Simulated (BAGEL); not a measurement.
**HF/6-31G(d) (density fitting with cc-pvqz-jkfit, spherical functions) run of BBr2Cl (dibromo(chloro)borane)**

Aim: the vertical singlet–triplet gap of BBr2Cl (dibromo(chloro)borane) at HF/6-31G* (density fitting with cc-pvqz-jkfit, spherical functions), from 2 runs. 

Program for the calculation: BAGEL 1.2.2.

2 further runs of the same task are left out: 2 set aside as unsound or not needed.

## (1) The structure to begin with

The species is BBr2Cl (4 atoms), meant as a singlet with charge 0. SMILES: `ClB(Br)Br`. The coordinates come from a PBE0-D4/def2-TZVP relaxation.

Bond lengths: Cl1–B2 1.732 Å, B2–Br3 1.899 Å, B2–Br4 1.899 Å. Angles: Cl1–B2–Br3 120.0°, Cl1–B2–Br4 120.0°, Br3–B2–Br4 119.9°.

## (2) A single-point energy at HF/6-31G(d) (density fitting with cc-pvqz-jkfit, spherical functions)

job.json

```json
{ "bagel" : [

{
  "title" : "molecule",
  "basis" : "6-31gs.json",
  "df_basis" : "cc-pvqz-jkfit",
  "angstrom" : true,
  "geometry" : [
    { "atom" : "Cl", "xyz" : [   -0.203300,   -1.644940,    0.633550 ] },
    { "atom" : "B", "xyz" : [   -0.004820,   -0.039040,    0.015030 ] },
    { "atom" : "Br", "xyz" : [    1.283490,    1.123730,    0.785650 ] },
    { "atom" : "Br", "xyz" : [   -1.075360,    0.560270,   -1.434250 ] }
  ]
},
{
  "title" : "hf"
},
{
  "title" : "print",
  "file" : "orbitals.molden",
  "orbitals" : true
}

]}
```

The basis set 6-31G* is read from a file made from the Basis Set Exchange's data (not shown).

The run is started by

```bash
$ BAGEL_NUM_THREADS=1 BAGEL job.json > job.out
```

What it wrote:

```text
* using 1 threads per process

  ===============================================================
  ===============================================================

  *** Geometry ***

  { "atom" : "Cl", "xyz" : [     -0.384181,     -3.108486,      1.197236 ] },
  { "atom" : "B", "xyz" : [     -0.009108,     -0.073775,      0.028403 ] },
  { "atom" : "Br", "xyz" : [      2.425445,      2.123542,      1.484663 ] },
  { "atom" : "Br", "xyz" : [     -2.032136,      1.058757,     -2.710340 ] },

  Number of auxiliary basis functions:      690

  Since a DF basis is specified, we compute 2- and 3-index integrals:
    o Being stored without compression. Storage requirement is 0.051 GB

  Number of basis functions:       96
  Number of electrons      :       92

    * METHOD: MOLECULE                             0.71

  *** RHF ***

  === Nuclear Repulsion ===
   520.8167371100

      * DIIS with orbital gradients will be used.

  === RHF iteration (6-31gs.json) ===
      0      -5628.42405835          0.00677908           0.31
      1      -5628.46404444          0.00401684           0.31
      2      -5628.47624843          0.00084152           0.31
      3      -5628.47725090          0.00013116           0.31
      4      -5628.47727657          0.00004585           0.31
      5      -5628.47727972          0.00001512           0.31
      6      -5628.47728024          0.00000329           0.31
      7      -5628.47728026          0.00000104           0.31
      8      -5628.47728026          0.00000027           0.31
      9      -5628.47728026          0.00000008           0.31
     10      -5628.47728026          0.00000003           0.31
     11      -5628.47728026          0.00000001           0.31
    * SCF iteration converged.

    * Permanent dipole moment:
           (   -0.002570,    -0.020754,     0.007994) a.u.

    * METHOD: HF                                   4.20

    * METHOD: PRINT                                0.02

  ===============================================================
```

Wall time 5.1 s (1 thread of Arm Neoverse V1, shared host); peak memory 0.22 GiB.

## (3) The triplet at the same level

job.json: that of step 2 with these lines changed.

```diff
@@ -15,3 +15,4 @@
 {
-  "title" : "hf"
+  "title" : "uhf",
+  "nopen" : 2
 },
```

The basis set 6-31G* is read from a file made from the Basis Set Exchange's data (not shown).

The run is started by

```bash
$ BAGEL_NUM_THREADS=1 BAGEL job.json > job.out
```

What it wrote:

```text
* using 1 threads per process

  ===============================================================
  ===============================================================

  *** Geometry ***

  { "atom" : "Cl", "xyz" : [     -0.384181,     -3.108486,      1.197236 ] },
  { "atom" : "B", "xyz" : [     -0.009108,     -0.073775,      0.028403 ] },
  { "atom" : "Br", "xyz" : [      2.425445,      2.123542,      1.484663 ] },
  { "atom" : "Br", "xyz" : [     -2.032136,      1.058757,     -2.710340 ] },

  Number of auxiliary basis functions:      690

  Since a DF basis is specified, we compute 2- and 3-index integrals:
    o Being stored without compression. Storage requirement is 0.051 GB

  Number of basis functions:       96
  Number of electrons      :       92

    * METHOD: MOLECULE                             0.68

  *** Open-shell HF ***

  === Nuclear Repulsion ===
   520.8167371100

      * DIIS with orbital gradients will be used.

  === UHF iteration (6-31gs.json) ===
      0      -5628.22892739          0.00867397           0.59
      1      -5628.26725545          0.00279355           0.57
      2      -5628.27319910          0.00113594           0.57
      3      -5628.27481316          0.00048991           0.53
      4      -5628.27564055          0.00030192           0.59
      5      -5628.27603185          0.00021999           0.55
      6      -5628.27640478          0.00012893           0.55
      7      -5628.27647544          0.00009845           0.55
      8      -5628.27655529          0.00005856           0.55
      9      -5628.27657836          0.00001816           0.56
     10      -5628.27657990          0.00000759           0.56
     11      -5628.27658007          0.00000330           0.56
     12      -5628.27658010          0.00000124           0.54
     13      -5628.27658011          0.00000057           0.53
     14      -5628.27658011          0.00000025           0.53
     15      -5628.27658011          0.00000018           0.53
     16      -5628.27658011          0.00000009           0.52
     17      -5628.27658011          0.00000007           0.53
     18      -5628.27658011          0.00000006           0.52
     19      -5628.27658011          0.00000006           0.52
     20      -5628.27658011          0.00000005           0.52
     21      -5628.27658011          0.00000003           0.52
     22      -5628.27658011          0.00000001           0.59
     23      -5628.27658011          0.00000001           0.53
    * SCF iteration converged.

    * S^2 (UHF) is 2.0364

    * Permanent dipole moment:
           (   -0.111663,    -0.903475,     0.347966) a.u.

    * METHOD: UHF                                 13.55

    * METHOD: PRINT                                0.02

  ===============================================================
```

It took 14 s on 1 thread of Arm Neoverse V1, shared host; peak memory 0.22 GiB.

## (4) Summary of results

At HF/6-31G* (density fitting with cc-pvqz-jkfit, spherical functions):

| quantity | value |
| --- | --- |
| singlet: total energy | -5628.47728 Eh |
| singlet: dipole moment | 0.06 D |
| singlet: HOMO energy | -11.46 eV |
| singlet: LUMO energy | 1.70 eV |
| singlet: HOMO–LUMO gap | 13.16 eV |
| triplet: total energy | -5628.27658 Eh |
| triplet: dipole moment | 2.48 D |
| triplet: ⟨S²⟩ | 2.036 |
| vertical energy of the triplet above the singlet | 5.461 eV |

**Reading.** At this shape the triplet lies 5.46 eV (126 kcal/mol) above the singlet.
